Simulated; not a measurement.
# Ta3Al2N5: one candidate of a structure search, part 4 of 4

Where does this trial cell of Ta3Al2N5 go when cell and atoms are let free?

DFT PBE, scalar-relativistic, plane waves, PAW. Earlier steps stand in the parts before.

### Step 7. Full relaxation

The end of the coarse run is made exact in the group found at a tolerance of 0.06 Å and reduced to its primitive cell.

The input, input.yaml:

```yaml
crystal:
  lattice:
    - [2.9226837205, 0.0, 0.0]
    - [-1.4613418603, 2.5311183492, 0.0]
    - [0.0, 0.0, 13.8401937474]
  atoms:
    - { symbol: Ta, position: [0.3333333333, 0.6666666667, 0.895364977] }
    - { symbol: Ta, position: [0.3333333333, 0.6666666667, 0.104635023] }
    - { symbol: Ta, position: [0.3333333333, 0.6666666667, 0.5] }
    - { symbol: Al, position: [0.3333333333, 0.6666666667, 0.6973214255] }
    - { symbol: Al, position: [0.3333333333, 0.6666666667, 0.3026785745] }
    - { symbol: "N", position: [0.0, 0.0, 0.6052275499] }
    - { symbol: "N", position: [0.0, 0.0, 0.790747685] }
    - { symbol: "N", position: [0.0, 0.0, 0.0] }
    - { symbol: "N", position: [0.0, 0.0, 0.209252315] }
    - { symbol: "N", position: [0.0, 0.0, 0.3947724501] }
basis:
  ecutwfc: 420
kpoints:
  mp_grid: { grid: [12, 12, 4] }
hamiltonian:
  xc: pbe
scf:
  occupations: { method: gaussian, width: 0.1 }
output:
  forces: true
  stress: true
  eigenvalues: true
relax:
  adjacent_minimum: "off"
  f_tol: 0.01
  max_steps: 80
  cell: { stress_tol: 0.05 }
```

Command:

```console
dft run input.yaml --threads 1 --pin off --max-ram 2560MiB --backend cpu --events-out ev --progress --plain --runs-dir out
```

The log of the run:

```text
Warning: RAYON_NUM_THREADS=1 ignored (pool sized by the plan → 1); use --threads N
Engine: dft, x86_64-unknown-linux-gnu
Pseudopotentials: kind: paw
Pseudopotential: Ta, paw, valence charge 13, recommended cutoff 420 eV (normal), Ta.paw
Pseudopotential: Al, paw, valence charge 3, recommended cutoff 420 eV (normal), Al.paw
Pseudopotential: N, paw, valence charge 5, recommended cutoff 420 eV (normal), N.paw
Functional definition: PBE
  parameter kappa = 0.804
  parameter beta = 0.06672455060314922
  exchange = pbe_x(kappa = kappa, mu = beta*pi^2/3)
  correlation = pbe_c(beta = beta)
Crystal: 10 atoms, lattice volume = 102.385 Å³
Basis set: ecut = 420 eV, 2015 PW (Γ), exchange–correlation on 40×40×192 points (8 copies of the dense FFT grid, shifted against one another)
Bands: 45, of which v1, the nominal top of the filled ones, is band 35 counted from 1 (34 counted from 0)
Symmetry: 12 space group operations
Space group: P-6m2 (ITA 187), of the structure as read, at distance tolerance 4.7e-5 Å
k-points: 57 of 576 (time reversal used)
Non-local potential: Ta, projectors of the file, l = 0: 3, l = 1: 2, l = 2: 2, l = 3: 1
Non-local potential: Al, projectors of the file, l = 0: 2, l = 1: 2, l = 2: 1
Non-local potential: N, projectors of the file, l = 0: 2, l = 1: 2, l = 2: 1
PAW form: soft (Blöchl's): semilocal exchange-correlation on the pseudo side does not see the compensation charge
PAW one-centre angular grid: Ta, 590 points (default); XC on 64 Gauss nodes
PAW one-centre angular grid: Al, 110 points (default); XC on 64 Gauss nodes
PAW one-centre angular grid: N, 110 points (default); XC on 64 Gauss nodes
Initial density: superposition of atomic densities (neutral atoms: chi_scale 0, normalization atom), corrected by the library's trained network
Initial wavefunctions: pseudopotential atomic-orbital guess
Functional: x = pbe(κ = 0.804, μ = 0.2195149727645171), c = pbe(β = 0.06672455060314922)
SCF iter   1: F=—  HF=-32800.679801 eV  |F-HF|=—  |Δ(HF+E_count)|=         —  Δρ=9.40e-3  dr2=1.42e-1  ethr=1.77e-3  ⟨swp⟩=5.8  Hψ=10613  notcnv=0  defer=3
preconditioner: auto → Kerker (q_TF=auto, 2.561 Å⁻¹)  [metal: Δε(μ)=0.133 eV  Ē_g=10.431 eV  σ=0.100 eV  W_gap=0.50  n_scr=28 (ndim 8)  ℏωp=24.9 eV  f_vac=0.000  D(μ)=0.21/eV (n_scr^D=2)]
SCF iter   2: F=—  HF=-32800.665754 eV  |F-HF|=—  |Δ(HF+E_count)|=   1.40e-2  Δρ=5.22e-3  dr2=4.69e-2  ethr=2.03e-4  ⟨swp⟩=1.0  Hψ=3021  notcnv=0  defer=7
preconditioner: auto → Resta (q_TF=auto, 2.561 Å⁻¹)  ε∞=6.7  [insulator: Δε(μ)=0.136 eV  Ē_g=10.442 eV  σ=0.100 eV  W_gap=0.51  n_scr=28 (ndim 8)  ℏωp=24.9 eV  f_vac=0.000  D(μ)=0.21/eV (n_scr^D=2)  ε∞_Penn≈6.7]
SCF iter   3: F=—  HF=-32800.657982 eV  |F-HF|=—  |Δ(HF+E_count)|=   7.77e-3  Δρ=1.26e-3  dr2=3.33e-3  ethr=6.70e-5  ⟨swp⟩=2.0  Hψ=3258  notcnv=0  defer=7
SCF iter   4: F=—  HF=-32800.657453 eV  |F-HF|=—  |Δ(HF+E_count)|=   5.29e-4  Δρ=3.25e-4  dr2=8.51e-5  ethr=4.75e-6  ⟨swp⟩=2.0  Hψ=3367  notcnv=0  defer=7
SCF iter   5: F=—  HF=-32800.657598 eV  |F-HF|=—  |Δ(HF+E_count)|=   1.45e-4  Δρ=8.59e-5  dr2=6.06e-6  ethr=1.22e-7  ⟨swp⟩=2.1  Hψ=3681  notcnv=0  defer=44
SCF iter   6: F=—  HF=-32800.657598 eV  |F-HF|=—  |Δ(HF+E_count)|=   4.78e-7  Δρ=1.64e-5  dr2=2.66e-7  ethr=8.66e-9  ⟨swp⟩=2.0  Hψ=3592  notcnv=0  defer=50
SCF iter   7: F=-32800.657598 eV  HF=-32800.657598 eV  |F-HF|=2.71e-9  |Δ(HF+E_count)|=   7.45e-8  Δρ=3.12e-6  dr2=1.01e-8  ethr=1.43e-10  ⟨swp⟩=10.1  Hψ=10795  notcnv=0
SCF 1 converged in 7 iterations: F = -32800.657598 eV  dr2 = 1.01e-8
relax step   1: F+E_penalty+E_count = -32800.65759808 eV  Δ(F+E_penalty+E_count) = +0.000e0 eV  max|allowed force component| = 1.341e-1 eV/Å  Δτ_max = 0.0000 Å  P = -0.092 GPa  Ω = 102.385 Å³  (7 SCF iters, dr2 threshold 1.00e-7 eV, accepted)
Crystal: 10 atoms, lattice volume = 102.383 Å³
Initial density: handed on by an earlier stage of this run
Initial wavefunctions: those handed on with the density
iter 1 solved again at ethr=1.55e-6 eV; its pass at ethr=3.10e-3 eV (dr2=1.08e-3 eV) is discarded
SCF iter   1: F=—  HF=-32800.658561 eV  |F-HF|=—  |Δ(HF+E_count)|=         —  Δρ=6.90e-4  dr2=1.02e-3  ethr=1.55e-6  ⟨swp⟩=1.8  Hψ=10147  notcnv=0
preconditioner: auto → Resta (q_TF=auto, 2.561 Å⁻¹)  ε∞=6.7  [insulator: Δε(μ)=0.140 eV  Ē_g=10.452 eV  σ=0.100 eV  W_gap=0.51  n_scr=28 (ndim 8)  ℏωp=24.9 eV  f_vac=0.000  D(μ)=0.20/eV (n_scr^D=2)  ε∞_Penn≈6.7]
SCF iter   2: F=—  HF=-32800.658467 eV  |F-HF|=—  |Δ(HF+E_count)|=   9.39e-5  Δρ=3.21e-4  dr2=2.36e-4  ethr=1.45e-6  ⟨swp⟩=1.1  Hψ=2572  notcnv=0
SCF iter   3: F=—  HF=-32800.658568 eV  |F-HF|=—  |Δ(HF+E_count)|=   1.00e-4  Δρ=4.11e-5  dr2=2.35e-6  ethr=3.37e-7  ⟨swp⟩=2.0  Hψ=2918  notcnv=0
iter 4 did not close the SCF: its close was put off for the readings that it lacked (scf_convergence_deferred on its scf_iter line)
SCF iter   4: F=-32800.658568 eV  HF=-32800.658568 eV  |F-HF|=3.74e-8  |Δ(HF+E_count)|=   1.35e-7  Δρ=1.29e-5  dr2=1.57e-7  ethr=3.35e-9  ⟨swp⟩=2.1  Hψ=3643  notcnv=0
iter 5 did not close the SCF: its close was put off for the readings that it lacked (scf_convergence_deferred on its scf_iter line)
SCF iter   5: F=-32800.658568 eV  HF=-32800.658568 eV  |F-HF|=2.95e-9  |Δ(HF+E_count)|=  6.91e-10  Δρ=2.60e-6  dr2=8.53e-9  ethr=2.25e-10  ⟨swp⟩=2.1  Hψ=3681  notcnv=0
SCF iter   6: F=-32800.658568 eV  HF=-32800.658568 eV  |F-HF|=2.91e-10  |Δ(HF+E_count)|=  7.28e-12  Δρ=8.30e-7  dr2=7.08e-10  ethr=1.22e-11  ⟨swp⟩=4.0  Hψ=7429  notcnv=0
the search or the solves at the SCF's close seem to have found levels that the self-consistency loop had missed (the run counts 2). By its estimate they hold under 1e-12 electrons; where the run keeps them, the occupations were computed again with them
SCF 2 converged in 6 iterations: F = -32800.658568 eV  dr2 = 7.08e-10
relax step   2: F+E_penalty+E_count = -32800.65856774 eV  Δ(F+E_penalty+E_count) = -9.697e-4 eV  max|allowed force component| = 7.207e-2 eV/Å  Δτ_max = 0.0056 Å  P = -0.130 GPa  Ω = 102.383 Å³  energy of the carried Pulay correction = +6.848e-6 eV  (6 SCF iters, dr2 threshold 1.00e-6 eV, accepted)
Crystal: 10 atoms, lattice volume = 102.323 Å³
iter 1 solved again at ethr=1.71e-7 eV; its pass at ethr=3.10e-3 eV (dr2=1.20e-4 eV) is discarded
SCF iter   1: F=—  HF=-32800.658940 eV  |F-HF|=—  |Δ(HF+E_count)|=         —  Δρ=2.50e-4  dr2=1.19e-4  ethr=1.71e-7  ⟨swp⟩=2.0  Hψ=11973  notcnv=0
preconditioner: auto → Resta (q_TF=auto, 2.561 Å⁻¹)  ε∞=6.7  [insulator: Δε(μ)=0.142 eV  Ē_g=10.455 eV  σ=0.100 eV  W_gap=0.52  n_scr=28 (ndim 8)  ℏωp=24.9 eV  f_vac=0.000  D(μ)=0.20/eV (n_scr^D=2)  ε∞_Penn≈6.7]
SCF iter   2: F=—  HF=-32800.659046 eV  |F-HF|=—  |Δ(HF+E_count)|=   1.06e-4  Δρ=1.15e-4  dr2=2.97e-5  ethr=1.70e-7  ⟨swp⟩=1.7  Hψ=2671  notcnv=0
SCF iter   3: F=—  HF=-32800.659040 eV  |F-HF|=—  |Δ(HF+E_count)|=   6.47e-6  Δρ=2.65e-5  dr2=2.44e-6  ethr=4.24e-8  ⟨swp⟩=2.2  Hψ=3296  notcnv=0
iter 4 did not close the SCF: its close was put off for the readings that it lacked (scf_convergence_deferred on its scf_iter line)
SCF iter   4: F=-32800.659039 eV  HF=-32800.659039 eV  |F-HF|=1.90e-7  |Δ(HF+E_count)|=   5.33e-7  Δρ=9.45e-6  dr2=2.44e-7  ethr=3.48e-9  ⟨swp⟩=2.0  Hψ=3311  notcnv=0
iter 5 did not close the SCF: its close was put off for the readings that it lacked (scf_convergence_deferred on its scf_iter line)
SCF iter   5: F=-32800.659039 eV  HF=-32800.659039 eV  |F-HF|=5.17e-9  |Δ(HF+E_count)|=   5.66e-8  Δρ=2.07e-6  dr2=8.21e-9  ethr=3.49e-10  ⟨swp⟩=2.0  Hψ=3652  notcnv=0
SCF iter   6: F=-32800.659039 eV  HF=-32800.659039 eV  |F-HF|=1.38e-10  |Δ(HF+E_count)|=   1.51e-9  Δρ=5.55e-7  dr2=2.45e-10  ethr=1.17e-11  ⟨swp⟩=2.2  Hψ=7054  notcnv=0
SCF 3 converged in 6 iterations: F = -32800.659039 eV  dr2 = 2.45e-10
relax step   3: F+E_penalty+E_count = -32800.65903919 eV  Δ(F+E_penalty+E_count) = -4.714e-4 eV  max|allowed force component| = 2.575e-2 eV/Å  Δτ_max = 0.0019 Å  P = +0.027 GPa  Ω = 102.323 Å³  energy of the carried Pulay correction = +1.796e-4 eV  (6 SCF iters, dr2 threshold 3.25e-7 eV, accepted)
Crystal: 10 atoms, lattice volume = 102.336 Å³
iter 1 solved again at ethr=3.31e-8 eV; its pass at ethr=3.10e-3 eV (dr2=2.31e-5 eV) is discarded
SCF iter   1: F=—  HF=-32800.658902 eV  |F-HF|=—  |Δ(HF+E_count)|=         —  Δρ=1.09e-4  dr2=2.24e-5  ethr=3.31e-8  ⟨swp⟩=2.6  Hψ=11492  notcnv=0
preconditioner: auto → Resta (q_TF=auto, 2.561 Å⁻¹)  ε∞=6.7  [insulator: Δε(μ)=0.142 eV  Ē_g=10.453 eV  σ=0.100 eV  W_gap=0.52  n_scr=28 (ndim 8)  ℏωp=24.9 eV  f_vac=0.000  D(μ)=0.20/eV (n_scr^D=2)  ε∞_Penn≈6.7]
SCF iter   2: F=—  HF=-32800.659022 eV  |F-HF|=—  |Δ(HF+E_count)|=   1.21e-4  Δρ=4.75e-5  dr2=4.83e-6  ethr=3.21e-8  ⟨swp⟩=2.0  Hψ=3090  notcnv=0
SCF iter   3: F=—  HF=-32800.659021 eV  |F-HF|=—  |Δ(HF+E_count)|=   9.79e-7  Δρ=1.11e-5  dr2=2.18e-7  ethr=6.91e-9  ⟨swp⟩=2.3  Hψ=3533  notcnv=0
iter 4 did not close the SCF: its close was put off for the readings that it lacked (scf_convergence_deferred on its scf_iter line)
SCF iter   4: F=-32800.659021 eV  HF=-32800.659021 eV  |F-HF|=9.61e-9  |Δ(HF+E_count)|=   3.88e-8  Δρ=2.84e-6  dr2=1.50e-8  ethr=3.12e-10  ⟨swp⟩=2.1  Hψ=3381  notcnv=0
iter 5 did not close the SCF: its close was put off for the readings that it lacked (scf_convergence_deferred on its scf_iter line)
SCF iter   5: F=-32800.659021 eV  HF=-32800.659021 eV  |F-HF|=7.49e-10  |Δ(HF+E_count)|=   2.53e-9  Δρ=7.21e-7  dr2=1.08e-9  ethr=2.14e-11  ⟨swp⟩=2.2  Hψ=3605  notcnv=0
SCF iter   6: F=-32800.659021 eV  HF=-32800.659021 eV  |F-HF|=6.55e-11  |Δ(HF+E_count)|=  1.89e-10  Δρ=2.42e-7  dr2=8.46e-11  ethr=1.55e-12  ⟨swp⟩=2.1  Hψ=6959  notcnv=0
SCF 4 converged in 6 iterations: F = -32800.659021 eV  dr2 = 8.46e-11
relax step   4: F+E_penalty+E_count = -32800.65902120 eV  Δ(F+E_penalty+E_count) = +1.800e-5 eV  max|allowed force component| = 7.723e-3 eV/Å  Δτ_max = 0.0008 Å  P = -0.008 GPa  Ω = 102.336 Å³  energy of the carried Pulay correction = +1.411e-4 eV  (6 SCF iters, dr2 threshold 4.14e-8 eV, accepted)
Initial wavefunctions: pseudopotential atomic-orbital guess (no wavefunctions were taken with the density)
iter 1 solved again at ethr=4.36e-8 eV; its pass at ethr=3.10e-3 eV (dr2=3.05e-5 eV) is discarded
SCF iter   1: F=—  HF=-32800.658755 eV  |F-HF|=—  |Δ(HF+E_count)|=         —  Δρ=3.17e-6  dr2=3.94e-9  ethr=4.36e-8  ⟨swp⟩=3.5  Hψ=17364  notcnv=0
eigensolver tolerance schedule: the retry pair's looser diagonalisation over-reported the residual by 7746.25 of it (diagonalisation noise at 0.12 of the residual, at the tolerance the schedule requests for it); recorded, not acted on — ethr = c·dr2/N_el stays at c = 1.0e-1
preconditioner: auto → Resta (q_TF=auto, 2.561 Å⁻¹)  ε∞=6.7  [insulator: Δε(μ)=0.142 eV  Ē_g=10.454 eV  σ=0.100 eV  W_gap=0.52  n_scr=28 (ndim 8)  ℏωp=24.9 eV  f_vac=0.000  D(μ)=0.20/eV (n_scr^D=2)  ε∞_Penn≈6.7]
SCF iter   2: F=—  HF=-32800.658883 eV  |F-HF|=—  |Δ(HF+E_count)|=   1.28e-4  Δρ=1.66e-6  dr2=7.50e-10  ethr=5.62e-12  ⟨swp⟩=3.0  Hψ=5782  notcnv=0
SCF iter   3: F=—  HF=-32800.658883 eV  |F-HF|=—  |Δ(HF+E_count)|=  5.97e-10  Δρ=9.59e-7  dr2=2.66e-10  ethr=1.07e-12  ⟨swp⟩=1.0  Hψ=2588  notcnv=0
iter 4 did not close the SCF: its close was put off for the readings that it lacked (scf_convergence_deferred on its scf_iter line)
SCF iter   4: F=-32800.658883 eV  HF=-32800.658883 eV  |F-HF|=7.28e-12  |Δ(HF+E_count)|=  3.35e-10  Δρ=1.45e-7  dr2=1.48e-11  ethr=1.00e-12  ⟨swp⟩=1.0  Hψ=2565  notcnv=0
iter 5 did not close the SCF: its close was put off for the readings that it lacked (scf_convergence_deferred on its scf_iter line)
SCF iter   5: F=-32800.658883 eV  HF=-32800.658883 eV  |F-HF|=0.00e0  |Δ(HF+E_count)|=    0.00e0  Δρ=5.03e-8  dr2=2.62e-12  ethr=1.00e-12  ⟨swp⟩=1.0  Hψ=2565  notcnv=0
iter 6 did not close the SCF: its close was put off for the readings that it lacked (scf_convergence_deferred on its scf_iter line)
SCF iter   6: F=-32800.658883 eV  HF=-32800.658883 eV  |F-HF|=7.28e-12  |Δ(HF+E_count)|=    0.00e0  Δρ=1.61e-8  dr2=1.93e-13  ethr=1.00e-12  ⟨swp⟩=1.0  Hψ=2565  notcnv=0
iter 7 did not close the SCF: its close was put off for the readings that it lacked (scf_convergence_deferred on its scf_iter line)
SCF iter   7: F=-32800.658883 eV  HF=-32800.658883 eV  |F-HF|=1.46e-11  |Δ(HF+E_count)|=    0.00e0  Δρ=4.70e-9  dr2=1.67e-14  ethr=1.00e-12  ⟨swp⟩=1.0  Hψ=2565  notcnv=0
SCF iter   8: F=-32800.658883 eV  HF=-32800.658883 eV  |F-HF|=7.28e-12  |Δ(HF+E_count)|=    0.00e0  Δρ=1.98e-9  dr2=2.78e-15  ethr=1.00e-12  ⟨swp⟩=1.2  Hψ=5466  notcnv=0
SCF 5 converged in 8 iterations: F = -32800.658883 eV  dr2 = 2.78e-15
relax step   5: F+E_penalty+E_count = -32800.65888301 eV  Δ(F+E_penalty+E_count) = +1.382e-4 eV  max|allowed force component| = 7.727e-3 eV/Å  Δτ_max = 0.0000 Å  P = -0.010 GPa  Ω = 102.336 Å³  stress off target by 1.83e-2 GPa  SCF on the basis re-selected at this cell (its energy is not comparable with the rows above)  (8 SCF iters)
basis re-selected at this cell: Δ(F+E_penalty+E_count) = +1.382e-4 eV, ΔP = -0.002 GPa vs the last step (what re-selecting the basis moved, of the pressure what is left beyond the Pulay correction that the steps carried, after the strain that the cell walked since its last selection, with what the two solves' SCF thresholds leave and, on support functions, any second-order correction that the steps lacked; it is no measure of the basis error at this ecutwfc). This SCF's stress stands 1.83e-2 GPa from its target on what of the cell is left free (relax.cell.stress_tol is 5.00e-2 GPa) and its largest allowed force component is 7.73e-3 eV/Å (relax.f_tol is 1.00e-2 eV/Å): within both
SCF converged after 8 iterations
Free energy (F): -32800.658883 eV
Harris-Foulkes:  -32800.658883 eV  (|F-HF|=7.28e-12)
Internal energy: -32800.657890 eV  (E = F + TS)
E sigma→0 (E₀):  -32800.658387 eV
Entropy (-TS):   -0.000993 eV (-0.099 meV/atom)
Fermi energy:    17.378014 eV
--- Per-component energies (eV) ---
  E_band       = -178.547909
  E_kinetic    = 1815.228046
  E_local      = -3555.827745  (includes V_loc(G=0)·N_el)
  E_nonlocal   = 287.934374
  E_hartree    = 1390.167563
  E_xc         = -1043.527102
  E_vxc        = -1063.372944  (∫ρ·V_xc dr)
  E_paw        = -26761.259211  (= ΣΔE_a)
  E_vpaw       = -442.845575  (= ΣTr[D̂ρ^β])
  E_aug_tail   = 0.000809  (compensation charges beyond the density's cutoff)
  E_ewald      = -4933.374623
  E_smearing   = -0.000993  (= −TS)
  E_closure    = 0.000000  (closes the sum)
  Σ components = -32800.658883   (vs F -32800.658883, Δ=0.00e0)
--- Forces (eV/Å), atoms counted from 1 ---
  atom   1  Ta     0.00000000    -0.00000000    -0.00589485
  atom   2  Ta     0.00000000    -0.00000000     0.00589485
  atom   3  Ta     0.00000000    -0.00000000     0.00000000
  atom   4  Al    -0.00000000    -0.00000000     0.00772653
  atom   5  Al    -0.00000000    -0.00000000    -0.00772653
  atom   6  N     -0.00000000    -0.00000000    -0.00106556
  atom   7  N     -0.00000000    -0.00000000     0.00630855
  atom   8  N     -0.00000000    -0.00000000     0.00000000
  atom   9  N     -0.00000000    -0.00000000    -0.00630855
  atom  10  N      0.00000000    -0.00000000     0.00106556
  max |Σ_I F_I| component: 5.27e-16 eV/Å
--- Stress (GPa, compression-positive) ---
       -0.006030      -0.000000       0.000000
       -0.000000      -0.006030       0.000000
        0.000000       0.000000      -0.018328
  P = ⅓ Tr σ = -0.0101 GPa (-0.101 kbar)
--- Band table (eV; the first three rows and the last of 57) ---
  k-point 0: bands = ["-51.3050", "-51.2968", "-51.2813", "-18.3841", "-18.1771", "-17.9406", "-17.3506", "-17.3506", "-17.3298", "-17.3298", "-17.3126", "-17.3126", "-1.0874", "-0.4875", "-0.1302", "1.2175", "1.3523", "7.8642", "8.0289", "10.7487", "11.1349", "12.9005", "12.9005", "13.4021", "13.4021", "13.6690", "13.6690", "13.9869", "13.9869", "14.2152", "14.2152", "14.3916", "14.4311", "16.8805", "17.8412", "17.8412", "17.9022", "18.8276", "18.9387", "18.9387", "19.4980", "19.4980", "19.8870", "20.1971", "20.6634"]
  k-point 1: bands = ["-51.3050", "-51.2968", "-51.2813", "-18.3841", "-18.1771", "-17.9406", "-17.3506", "-17.3506", "-17.3298", "-17.3298", "-17.3126", "-17.3126", "-1.0456", "-0.6567", "0.1060", "0.9038", "1.5634", "7.5358", "8.5491", "10.0675", "11.8338", "12.9019", "12.9019", "13.3851", "13.3851", "13.5936", "13.7165", "13.7165", "13.9362", "13.9362", "14.2350", "14.2350", "15.1611", "16.6476", "17.8338", "17.8338", "17.9862", "18.9144", "18.9813", "18.9813", "19.4476", "19.4476", "19.5631", "20.5863", "20.6955"]
  k-point 2: bands = ["-51.3050", "-51.2968", "-51.2813", "-18.3841", "-18.1771", "-17.9406", "-17.3506", "-17.3506", "-17.3298", "-17.3298", "-17.3126", "-17.3126", "-0.9699", "-0.8069", "0.4942", "0.4975", "1.6620", "7.3932", "9.2320", "9.3084", "12.5554", "12.8819", "12.9034", "12.9034", "13.3705", "13.3705", "13.7952", "13.7952", "13.8553", "13.8553", "14.2507", "14.2507", "15.6122", "16.3312", "17.8266", "17.8266", "18.0516", "19.0336", "19.0336", "19.0876", "19.2787", "19.3880", "19.3880", "20.7285", "20.7285"]
  k-point 56: bands = ["-51.2137", "-51.2064", "-51.1914", "-18.1381", "-18.1052", "-18.0953", "-18.0606", "-18.0444", "-18.0115", "-17.9836", "-17.9320", "-17.7305", "1.2950", "1.5029", "1.7021", "2.3478", "2.4740", "9.0078", "9.1387", "9.3374", "9.6662", "9.7333", "10.2988", "10.6112", "10.6884", "11.0784", "11.1412", "11.1855", "11.2551", "12.3870", "13.1486", "13.5263", "16.6210", "16.7014", "16.7661", "18.4575", "18.6213", "19.4081", "20.0451", "20.6008", "20.9038", "21.4912", "21.6977", "21.8592", "22.2732"]
--- Relaxed structure (4 steps of the walk, 4 accepted, 1 SCFs on fresh bases) ---
  F+E_penalty+E_count = -32800.65888301 eV   max|allowed force component| = 7.727e-3 eV/Å   (the final SCF, on the basis selected at the relaxed cell)
  cell:  # Å, volume = 102.3365 Å³
    - [2.9223654716478045, 2.8864288270161564e-11, 1.1280147235694124e-35]
    - [-1.4611827358488998, 2.530842737575059, -1.5951684019509866e-35]
    - [5.341646177695703e-35, -5.638404298678798e-35, 13.836642273289097]
  atoms:
    - { symbol: Ta, position: [0.33333333333333337, 0.6666666666666666, 0.8952051383188079] }
    - { symbol: Ta, position: [0.33333333333333337, 0.6666666666666666, 0.10479486168119193] }
    - { symbol: Ta, position: [0.33333333333333337, 0.6666666666666666, 0.5] }
    - { symbol: Al, position: [0.33333333333333337, 0.6666666666666666, 0.6974205776078642] }
    - { symbol: Al, position: [0.33333333333333337, 0.6666666666666666, 0.30257942239213576] }
    - { symbol: N, position: [-3.085806892882731e-33, -3.7007434155248937e-17, 0.6049739370158672] }
    - { symbol: N, position: [-3.0871296090953286e-33, -3.7007434155248937e-17, 0.7902511296609079] }
    - { symbol: N, position: [-3.0814879110195774e-33, -3.7007434155248937e-17, 9.400465273305999e-21] }
    - { symbol: N, position: [-3.08298533348918e-33, -3.7007434155248937e-17, 0.20974887033909198] }
    - { symbol: N, position: [-3.084308049701778e-33, -3.7007434155248937e-17, 0.39502606298413295] }
```

Wall time 3.7 min (1 thread of Intel Xeon at 2.50GHz (Skylake/Cascade Lake), shared host); peak memory 0.5 GiB.

Step by step:

```
step  energy from step 1 (eV/cell)  largest force component (eV/Å)  pressure (GPa)  volume (Å³)
   1                        0.0000                          0.1341           -0.09       102.39
   2                       -0.0010                          0.0721           -0.13       102.38
   3                       -0.0014                          0.0257            0.03       102.32
   4                       -0.0014                          0.0077           -0.01       102.34
   5                       -0.0013                          0.0077           -0.01       102.34
```

Step 1 is the start. Step 5 repeats the geometry before it on a plane-wave basis chosen anew for that cell, so its energy need not be comparable with the rows above.

|  | before | after | change |
| --- | --- | --- | --- |
| a (Å) | 2.923 | 2.922 | 0.0 % |
| b (Å) | 2.923 | 2.922 | 0.0 % |
| c (Å) | 13.840 | 13.837 | 0.0 % |
| volume (Å³/atom) | 10.24 | 10.23 | 0.0 % |
| shortest distance (Å) | 2.115 | 2.117 | +0.1 % |
| space group (0.01 Å) | P-6m2 | P-6m2 | same |

The run keeps the 12 symmetry operations of the start, so it could not have lowered the symmetry.

### Step 8. Results

The summary covers parts 1 to 4. Changes of volume or cell count from the first structure of part 1.

| quantity | value |
| --- | --- |
| symmetry at the end (tolerance 0.05 Å) | space group P-6m2 (No. 187) |
| conventional cell | a = 2.922 Å, b = 2.922 Å, c = 13.837 Å, α = 90.00°, β = 90.00°, γ = 120.00° |
| volume | 10.23 Å³/atom |
| energy over the elements (uncorrected; H, N, O, F and Cl as molecules) | -0.88 eV/atom |
| gap on the mesh | none (metal) |

The space group P-6m2 (No. 187) is kept, and the volume per atom shrinks by 23.0 % from the first guess. It lies below the elements, which doesn't yet make it stable: competing phases were not computed in this session. No finished test with a distortion of lower symmetry is shown, so the end may be a saddle point. The runs treat Ta without spin-orbit coupling. Other magnetic orders were not searched.
